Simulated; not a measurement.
# B9Pb: the cost of one run

Program: an electronic-structure code. Level of theory: DFT PBE, scalar-relativistic, plane waves, PAW. These are calculated values, not measurements.

2 further runs of the same task are left out: 2 set aside as unsound or not needed.

## Step 1: The structure to begin with

It takes space group P-3m1 (No. 164, trigonal). Conventional cell: a = 5.970 Å, b = 5.970 Å, c = 7.311 Å, α = 90.00°, β = 90.00°, γ = 120.00°. B (site symmetry m) is surrounded by 5 B at 1.71 to 1.77 Å. Around Pb (site symmetry 3m) lie 24 B at 3.11 Å.

As a file:

```cif
data_structure
_symmetry_space_group_name_H-M 'P 1'
_symmetry_Int_Tables_number 1
_cell_length_a 5.9698
_cell_length_b 5.9698
_cell_length_c 7.3115
_cell_angle_alpha 90.000
_cell_angle_beta 90.000
_cell_angle_gamma 120.000
_cell_volume 225.66
loop_
_atom_site_label
_atom_site_type_symbol
_atom_site_fract_x
_atom_site_fract_y
_atom_site_fract_z
_atom_site_occupancy
B1 B 0.76562 0.53125 0.26562 1
B2 B 0.43229 0.86458 0.93229 1
B3 B 0.09896 0.19791 0.59896 1
B4 B 0.86458 0.43229 0.06771 1
B5 B 0.53125 0.76562 0.73438 1
B6 B 0.19791 0.09896 0.40104 1
B7 B 0.46875 0.23438 0.26562 1
B8 B 0.13542 0.56771 0.93229 1
B9 B 0.80209 0.90104 0.59896 1
B10 B 0.76562 0.23438 0.26562 1
B11 B 0.43229 0.56771 0.93229 1
B12 B 0.09896 0.90104 0.59896 1
B13 B 0.56771 0.43229 0.06771 1
B14 B 0.23438 0.76562 0.73438 1
B15 B 0.90104 0.09896 0.40104 1
B16 B 0.56771 0.13542 0.06771 1
B17 B 0.23438 0.46875 0.73438 1
B18 B 0.90104 0.80209 0.40104 1
Pb1 Pb 0.33333 0.66667 0.33333 1
Pb2 Pb 0.00000 0.00000 0.00000 1
```

It goes back to an entry of the Materials Project, which need not be the stable form.

It is built from the cell relaxed beforehand with the same method (10.75 Å³/atom).

## Step 2: The vacancy and the jump

The supercell lacks one Pb atom, at fractional position (0.667, 0.333, 0.667), and holds 20 atoms. Atom 19 (Pb), 4.22 Å away, is to jump into the empty site. The cell is fixed.

## Step 3: Relaxing around the vacancy

input.yaml reads:

```yaml
crystal:
  lattice:
    - [0.0, -4.2212935479, 4.2212935479]
    - [-4.2212935479, 4.2212935479, 0.0]
    - [-4.2212935479, -4.2212935479, -4.2212935479]
  atoms:
    - { symbol: B, position: [0.7656235311, 0.5312470622, 0.2656235311] }
    - { symbol: B, position: [0.4322901978, 0.8645803955, 0.9322901978] }
    - { symbol: B, position: [0.0989568644, 0.1979137289, 0.5989568644] }
    - { symbol: B, position: [0.8645803955, 0.4322901978, 0.0677098022] }
    - { symbol: B, position: [0.5312470622, 0.7656235311, 0.7343764689] }
    - { symbol: B, position: [0.1979137289, 0.0989568644, 0.4010431356] }
    - { symbol: B, position: [0.4687529378, 0.2343764689, 0.2656235311] }
    - { symbol: B, position: [0.1354196045, 0.5677098022, 0.9322901978] }
    - { symbol: B, position: [0.8020862711, 0.9010431356, 0.5989568644] }
    - { symbol: B, position: [0.7656235311, 0.2343764689, 0.2656235311] }
    - { symbol: B, position: [0.4322901978, 0.5677098022, 0.9322901978] }
    - { symbol: B, position: [0.0989568644, 0.9010431356, 0.5989568644] }
    - { symbol: B, position: [0.5677098022, 0.4322901978, 0.0677098022] }
    - { symbol: B, position: [0.2343764689, 0.7656235311, 0.7343764689] }
    - { symbol: B, position: [0.9010431356, 0.0989568644, 0.4010431356] }
    - { symbol: B, position: [0.5677098022, 0.1354196045, 0.0677098022] }
    - { symbol: B, position: [0.2343764689, 0.4687529378, 0.7343764689] }
    - { symbol: B, position: [0.9010431356, 0.8020862711, 0.4010431356] }
    - { symbol: Pb, position: [0.3333333333, 0.6666666667, 0.3333333333] }
    - { symbol: Pb, position: [1.0, 1.0, 1.0] }
basis:
  ecutwfc: 420
kpoints:
  mp_grid: { grid: [6, 6, 4] }
hamiltonian:
  xc: pbe
scf:
  occupations: { method: gaussian, width: 0.05 }
output:
  forces: true
  stress: true
  eigenvalues: true
  write_density: true
  write_potential: true
  elf: true
  volumetric_format: npy
relax:
  adjacent_minimum: "off"
  f_tol: 0.02
  max_steps: 50
```

On the command line:

```sh
dft run input.yaml --threads 4 --pin off --max-ram 9216MiB --backend cpu --events-out ev --progress --plain --runs-dir out
```

What time and memory should one allow on 4 threads of Arm Neoverse V2, shared host?

About 31 s, with a peak of 0.82 GiB.
